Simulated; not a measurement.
# C2H2BF (SMILES C#CBF) at CCSD/6-311+G(d,p)

Aim: the electronic atomisation energy of C2H2BF at CCSD/6-311+G**, from 5 runs. 

The results are computed with an electronic-structure code.

68 further runs of the same task are left out: 68 set aside as unsound or not needed. Runs told in other sessions of the task aren't counted.

## 1. The molecule

C2H2BF has 6 atoms, charge 0, and is taken as a singlet. As SMILES, `C#CBF`. The coordinates come from a PBE0-D4/def2-TZVP relaxation.

Bond lengths: C1–C2 1.206 Å, C2–B3 1.520 Å, B3–F4 1.320 Å, C1–H5 1.066 Å, B3–H6 1.195 Å. Angles: C1–C2–B3 177.2°, C2–B3–F4 119.6°, C2–C1–H5 179.5°, C2–B3–H6 122.2°, F4–B3–H6 118.2°.

## 2. The energy at CCSD/6-311+G(d,p)

Contents of in.yaml:

```yaml
crystal:
  periodic: [false, false, false]
  atoms:
    - {symbol: C, position_ang: [-0.021100, 0.988400, -1.258500]}
    - {symbol: C, position_ang: [0.000900, 0.222400, -0.327200]}
    - {symbol: B, position_ang: [0.026000, -0.684600, 0.891800]}
    - {symbol: F, position_ang: [0.064900, -1.994400, 0.729000]}
    - {symbol: H, position_ang: [-0.040400, 1.658500, -2.087600]}
    - {symbol: H, position_ang: [0.011700, -0.254300, 2.006400]}
basis:
  gaussian:
    orbitals: 6-311+G_st__st_.json
correlation:
  method: ccsd
  frozen_orbitals: {B: 1, C: 1, F: 1, H: 0}
accuracy: high
scf:
  omitted_lower_state_checks: [cluster_reference, increment]
```

The basis set 6-311+G** is read from a file made from the Basis Set Exchange's data (not shown).

Started as:

```sh
$ dft run in.yaml --threads 1 --pin off --max-ram 2610MiB --events-out events.jsonl --progress --plain --runs-dir runs
```

The program printed:

```text
Warning: RAYON_NUM_THREADS=1 ignored (pool sized by the plan → 1); use --threads N
[... 11 lines left out ...]
4 core orbitals not correlated: weight in the atoms' cores, before any rotation towards them, 1.000 or more for the frozen orbitals, at most 0.000 for the correlated occupied ones
[... 25 lines left out ...]
Total energy: -5486.96282361 eV, -201.6421645709 hartree
Checks for a lower state left out: cluster_reference, increment
```

Wall time 20 s (1 thread of Arm Neoverse V1, shared host); peak memory 0.69 GiB.

## 3. The B atom at the same level

Contents of job.yaml:

```yaml
crystal:
  periodic: [false, false, false]
  atoms:
    - {symbol: B, position_ang: [0.000000, 0.000000, 0.000000]}
basis:
  gaussian: {orbitals: 6-311+G_st__st_.json}
magnetization: {spin_polarized: true, initial_magnetization: 1}
correlation: {method: ccsd, frozen_orbitals: {B: 1}}
accuracy: high
scf: {omitted_lower_state_checks: [cluster_reference, increment]}
```

The basis set 6-311+G** is read from a file made from the Basis Set Exchange's data (not shown).

Started as:

```sh
$ dft run job.yaml --threads 1 --pin off --max-ram 2610MiB --events-out events.jsonl --progress --plain --runs-dir runs
```

The program printed:

```text
Warning: RAYON_NUM_THREADS=1 ignored (pool sized by the plan → 1); use --threads N
[... 15 lines left out ...]
1 core orbitals not correlated: weight in the atoms' cores, before any rotation towards them, 1.000 or more for the frozen orbitals, at most 0.000 for the correlated occupied ones
[... 19 lines left out ...]
Total energy: -669.16187239 eV, -24.5912452361 hartree
Checks for a lower state left out: cluster_reference, increment
```

Run time: 0.26 s. Hardware: 1 thread of Arm Neoverse V1, shared host.

## 4. The C atom, same level

Contents of input.yaml:

```yaml
basis:
  gaussian: {orbitals: 6-311+G_st__st_.json}
crystal:
  periodic: [false, false, false]
  atoms:
    - {symbol: C, position_ang: [0.000000, 0.000000, 0.000000]}
magnetization: {spin_polarized: true, initial_magnetization: 2}
correlation: {method: ccsd, frozen_orbitals: {C: 1}}
accuracy: high
scf: {omitted_lower_state_checks: [cluster_reference, increment]}
```

The basis set 6-311+G** is read from a file made from the Basis Set Exchange's data (not shown).

Run the same way, it converges to -37.76650 Eh (log not shown).

## 5. The F atom at the same level

Contents of in.yaml:

```yaml
crystal:
  periodic: [false, false, false]
  atoms:
    - {symbol: F, position_ang: [0.000000, 0.000000, 0.000000]}
basis:
  gaussian: {orbitals: 6-311+G_st__st_.json}
magnetization: {spin_polarized: true, initial_magnetization: 1}
correlation: {method: ccsd, frozen_orbitals: {F: 1}}
accuracy: high
scf: {omitted_lower_state_checks: [cluster_reference, increment]}
```

The basis set 6-311+G** is read from a file made from the Basis Set Exchange's data (not shown).

Run the same way, it converges to -99.56951 Eh (log not shown).

## 6. The H atom: a single-point energy at UHF/6-311+G(d,p)

Contents of in.yaml:

```yaml
crystal:
  periodic: [false, false, false]
  atoms:
    - symbol: H
      position_ang: [0.000000, 0.000000, 0.000000]
basis:
  gaussian: {orbitals: 6-311+G_st__st_.json}
magnetization: {spin_polarized: true, initial_magnetization: 1}
hamiltonian: {xc: hf}
accuracy: high
```

The basis set 6-311+G** is read from a file made from the Basis Set Exchange's data (not shown).

Run the same way, it converges to -0.49981 Eh (log not shown).

## 7. What came out

Level: CCSD/6-311+G**, 4 core orbitals frozen.

```
                                             quantity          value
                               molecule: total energy  -201.64216 Eh
molecule: correlation energy (4 core orbitals frozen)     -569.0 mEh
                              molecule: T1 diagnostic          0.015
                                 B atom: total energy   -24.59125 Eh
   B atom: correlation energy (1 core orbital frozen)      -60.9 mEh
            B atom: ⟨S²⟩ of the reference determinant          0.757
                                B atom: T1 diagnostic          0.012
                                 C atom: total energy   -37.76650 Eh
   C atom: correlation energy (1 core orbital frozen)      -76.9 mEh
            C atom: ⟨S²⟩ of the reference determinant          2.008
                                C atom: T1 diagnostic          0.008
                                 F atom: total energy   -99.56951 Eh
   F atom: correlation energy (1 core orbital frozen)     -169.6 mEh
            F atom: ⟨S²⟩ of the reference determinant          0.753
                                F atom: T1 diagnostic          0.008
                                 H atom: total energy    -0.49981 Eh
                                         H atom: ⟨S²⟩          0.750
                        electronic atomisation energy      25.818 eV
```

What this shows: Taking the molecule apart into free atoms costs 25.82 eV (595 kcal/mol), before zero-point energy and without spin-orbit coupling.
